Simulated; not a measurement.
# interstitial Li in Si: molecular dynamics, part 3 of 3

Aim: see whether the interstitial stays in its void or moves on. The start is relaxed first. Runs: 120 steps of 1 fs under a Langevin thermostat at 1200 K; 170 steps of 1 fs under a Nosé-Hoover thermostat at 1680 K. The host cell (diamond) has 16 atoms, cell charge +1; the extra atom is the last.

DFT PBE, plane waves, PAW, scalar-relativistic, no spin polarisation. The steps go on from the part before.

### 10 Frames from the trajectory

Extended XYZ, with forces in eV/Å:

```xyz
17
Lattice="0.000 5.430 5.430 5.430 0.000 5.430 5.430 5.430 0.000" Properties=species:S:1:pos:R:3:forces:R:3 pbc="T T T" time_fs=28.0 T=1083 dE=1.2522
Si   -0.375    0.021   -0.030    0.254    0.990   -0.155
Si    1.048    1.295    1.327   -0.238   -0.446    1.272
Si    2.379    2.619    0.117    1.384    1.272   -0.466
Si    3.882    4.080    1.470   -0.448   -0.924   -2.428
Si    2.890    0.094    2.675   -1.165    1.454    0.461
Si    4.143    1.812    4.014   -2.856   -2.689    1.865
Si    5.398    2.976    2.696    1.183   -0.863   -1.976
Si    6.825    4.095    3.945    0.952    0.381    2.109
Si   -0.398    2.830    2.733    1.192   -2.189    0.862
Si    0.980    4.244    3.941    0.264   -0.502    0.411
Si    2.696    5.316    2.816   -1.440    2.579    0.864
Si    3.928    6.745    4.351   -0.658   -0.341   -0.293
Si    2.211    2.761    5.327    1.382    0.213   -0.271
Si    3.770    3.940    6.761   -2.037   -0.662   -0.866
Si    5.290    5.215    5.820    0.326    0.231   -3.176
Si    6.562    6.713    6.805    1.526    0.784    1.771
Li    6.247    6.357    3.850    0.379    0.710    0.015
17
Lattice="0.000 5.430 5.430 5.430 0.000 5.430 5.430 5.430 0.000" Properties=species:S:1:pos:R:3:forces:R:3 pbc="T T T" time_fs=57.0 T=1046 dE=1.4536
Si   -0.346    0.265   -0.044   -0.521   -1.322    0.752
Si    0.979    1.253    1.577    1.023    0.576   -1.020
Si    2.454    2.649    0.254   -0.265   -2.190   -0.428
Si    3.836    4.020    1.245    1.651    2.057    1.633
Si    2.851    0.254    2.670   -0.244   -1.864   -0.388
Si    3.955    1.752    4.090   -0.105    1.195   -1.150
Si    5.628    2.931    2.491   -1.214    0.086    1.460
Si    7.034    4.041    4.153   -1.053    0.672   -1.642
Si   -0.455    2.640    2.744   -0.789    1.179   -0.224
Si    0.823    4.295    3.941   -0.552   -0.207   -0.472
Si    2.565    5.394    2.886    2.158   -1.414    0.573
Si    3.917    6.722    4.328    0.008   -0.797    0.677
Si    2.031    2.863    5.257    1.153   -1.155    0.089
Si    3.520    3.861    6.568    2.508    1.523    1.691
Si    5.468    5.104    5.588   -1.202    0.459    0.701
Si    6.902    6.696    6.985   -2.415    0.741   -2.609
Li    6.505    6.420    3.994   -0.139    0.461    0.358
17
Lattice="0.000 5.430 5.430 5.430 0.000 5.430 5.430 5.430 0.000" Properties=species:S:1:pos:R:3:forces:R:3 pbc="T T T" time_fs=85.0 T=1146 dE=1.5076
Si   -0.426    0.315    0.039    0.692    0.983   -1.438
Si    1.079    1.342    1.634   -1.442   -0.344   -0.743
Si    2.660    2.331    0.401    0.195    3.228   -0.720
Si    4.001    4.228    1.286   -0.682   -2.248    1.429
Si    2.741    0.084    2.633    0.010    1.130    0.884
Si    3.749    1.806    3.948    1.962   -0.673   -0.531
Si    5.599    2.897    2.582   -1.106   -0.196    0.087
Si    7.003    4.136    4.010   -0.450   -2.099    1.259
Si   -0.633    2.623    2.737    0.534   -0.076    0.409
Si    0.597    4.272    3.874    1.903    0.121    0.825
Si    2.734    5.301    2.951   -2.279   -0.229   -1.328
Si    3.928    6.545    4.433   -0.221    0.489   -1.095
Si    2.217    2.882    5.275    0.192    1.852    0.413
Si    3.730    4.053    6.659    0.059   -0.865   -0.598
Si    5.390    5.120    5.446    1.111    0.006    0.971
Si    6.812    6.710    6.757   -0.350   -0.743    1.167
Li    6.427    6.808    4.271   -0.128   -0.336   -0.990
17
Lattice="0.000 5.430 5.430 5.430 0.000 5.430 5.430 5.430 0.000" Properties=species:S:1:pos:R:3:forces:R:3 pbc="T T T" time_fs=113.0 T=1477 dE=1.2973
Si   -0.406    0.447   -0.107   -0.080   -1.703    0.331
Si    0.969    1.394    1.454    1.125    0.756   -0.096
Si    2.827    2.646    0.342   -1.238   -1.185   -0.604
Si    4.100    4.124    1.552   -0.787    2.178   -2.118
Si    2.602    0.044    2.744   -0.370   -0.456   -0.619
Si    3.855    1.740    3.765   -2.384   -0.634    2.470
Si    5.381    2.820    2.719    3.131   -1.251   -1.218
Si    6.919    3.781    4.123    0.650    1.035    0.562
Si   -0.711    2.640    2.828    1.195   -0.180    0.038
Si    0.761    4.254    3.981   -0.416   -0.607    0.976
Si    2.435    5.163    2.766    0.459    1.559   -0.196
Si    3.852    6.434    4.329   -0.828    0.262   -0.163
Si    2.461    3.202    5.325   -0.811   -2.156   -0.635
Si    3.971    4.152    6.758   -1.308    0.248    0.519
Si    5.520    5.159    5.484   -0.266   -0.316   -1.405
Si    6.650    6.617    6.708    1.352    2.468    1.083
Li    6.409    6.921    3.850    0.577   -0.017    1.074
17
Lattice="0.000 5.430 5.430 5.430 0.000 5.430 5.430 5.430 0.000" Properties=species:S:1:pos:R:3:forces:R:3 pbc="T T T" time_fs=142.0 T=1413 dE=1.9092
Si   -0.372    0.238   -0.152    0.072    1.143    1.250
Si    1.054    1.592    1.252   -0.246   -0.829    1.406
Si    2.831    2.745    0.254    0.822   -1.645    0.218
Si    4.098    4.334    1.445   -0.257   -1.257    1.058
Si    2.345   -0.040    2.721   -0.347    0.215   -0.261
Si    3.638    1.567    4.011    2.190   -0.884   -1.557
Si    5.526    2.541    2.690   -3.515    2.187    1.410
Si    6.838    3.619    4.259   -0.144    1.605   -1.850
Si   -0.483    2.607    2.935   -0.191    0.247   -1.046
Si    0.886    4.124    4.248    0.051   -0.059   -1.930
Si    2.172    5.324    2.581    1.370   -0.931    0.848
Si    3.598    6.397    4.115    1.656    0.835    0.904
Si    2.602    3.086    5.352    0.614    0.642    2.050
Si    3.950    4.266    6.926    0.947   -0.309   -0.564
Si    5.631    5.218    5.334   -2.486    0.860    1.137
Si    6.780    6.959    6.722    0.738   -1.293   -2.677
Li    6.787    7.074    4.152   -1.273   -0.527   -0.394
17
Lattice="0.000 5.430 5.430 5.430 0.000 5.430 5.430 5.430 0.000" Properties=species:S:1:pos:R:3:forces:R:3 pbc="T T T" time_fs=170.0 T=1631 dE=1.8059
Si   -0.253    0.184    0.044    0.213   -0.701   -0.143
Si    1.125    1.608    1.350    0.164   -0.566   -1.055
Si    2.974    2.486    0.211   -1.584    2.478    0.277
Si    3.999    4.280    1.569   -0.008   -1.154   -1.049
Si    2.078   -0.097    2.583    2.484    0.430   -0.054
Si    3.723    1.267    4.028   -0.360    0.502    0.066
Si    5.110    2.650    2.769    1.431   -0.222   -0.722
Si    6.682    3.866    4.048   -0.673   -0.946    1.980
Si   -0.304    2.660    2.784   -1.181    0.689    0.148
Si    1.007    4.006    4.190    1.291    1.340    0.497
Si    2.264    5.374    2.554   -0.467    0.125    0.891
Si    3.715    6.523    4.071    0.186    0.103   -1.462
Si    2.920    3.044    5.600   -1.347   -0.894   -2.433
Si    4.079    4.353    7.031   -0.844    0.286    0.821
Si    5.193    5.422    5.390    1.929   -0.671    0.016
Si    6.861    6.993    6.477   -2.027   -0.638    2.284
Li    6.464    6.904    4.130    0.794   -0.163   -0.062
```

On run 2: Against a set 1680 K the second half averages 1460 K with a spread of 135 K (in equilibrium 17 atoms would scatter by about 343 K, over a far longer run). The conserved energy strays from its start by at most 0.15 meV/atom, under 0.1 % of the mean kinetic energy, so a step of 1 fs is short enough over this time. The farthest move is 0.78 Å against a mean nearest distance of 2.2 Å: a large displacement, and the run is too short to tell whether atoms leave their places. The interstitial Li17 strays up to 0.62 Å from where this run began and ends 0.11 Å from it (the host's drift taken out), so it has kept its site.

### 11 Summary of results

What follows sums up all 3 parts.

```
                                     quantity                                    value
                      relaxation of the start                  2 moves, 0.140 eV lower
                                run 1: length                        120 steps of 1 fs
      run 1: temperature, first and last step                           1129 and 802 K
              run 1: temperature, second half           mean 797 K, from 543 to 1107 K
         run 1: potential energy, second half  +80 meV/atom from this run's first step
 run 1: mean square displacement, second half                    Li 0.056, Si 0.032 Å²
                                run 2: length                        170 steps of 1 fs
      run 2: temperature, first and last step                          1680 and 1631 K
              run 2: temperature, second half         mean 1460 K, from 1146 to 1645 K
         run 2: potential energy, second half  +92 meV/atom from this run's first step
run 2: largest change of the conserved energy                            0.15 meV/atom
 run 2: mean square displacement, second half                    Si 0.166, Li 0.082 Å²
```

What this shows: Mean temperatures of the second halves: 797 K, 1460 K. In the last run: the interstitial Li17 strays up to 0.62 Å from where this run began and ends 0.11 Å from it (the host's drift taken out), so it has kept its site. Averages from a run of 170 fs with 17 atoms are rough. The charged cell sits in a uniform background, with no correction for images. Accuracy level and mesh were kept low to afford the steps.

Wall-clock times with 17 atoms in the input: PBE relaxation, 25 s; PBE dynamics run (2 runs), 9.5 to 12 min each. They ran on one thread of Arm Neoverse V1. Launch command: `dft run input.yaml --threads 1 --pin off --max-ram 3072MiB --backend cpu --events-out ev --progress --plain --runs-dir out`. This isn't a like-for-like benchmark. The machines were shared, so the times are rough. The program was a development build.
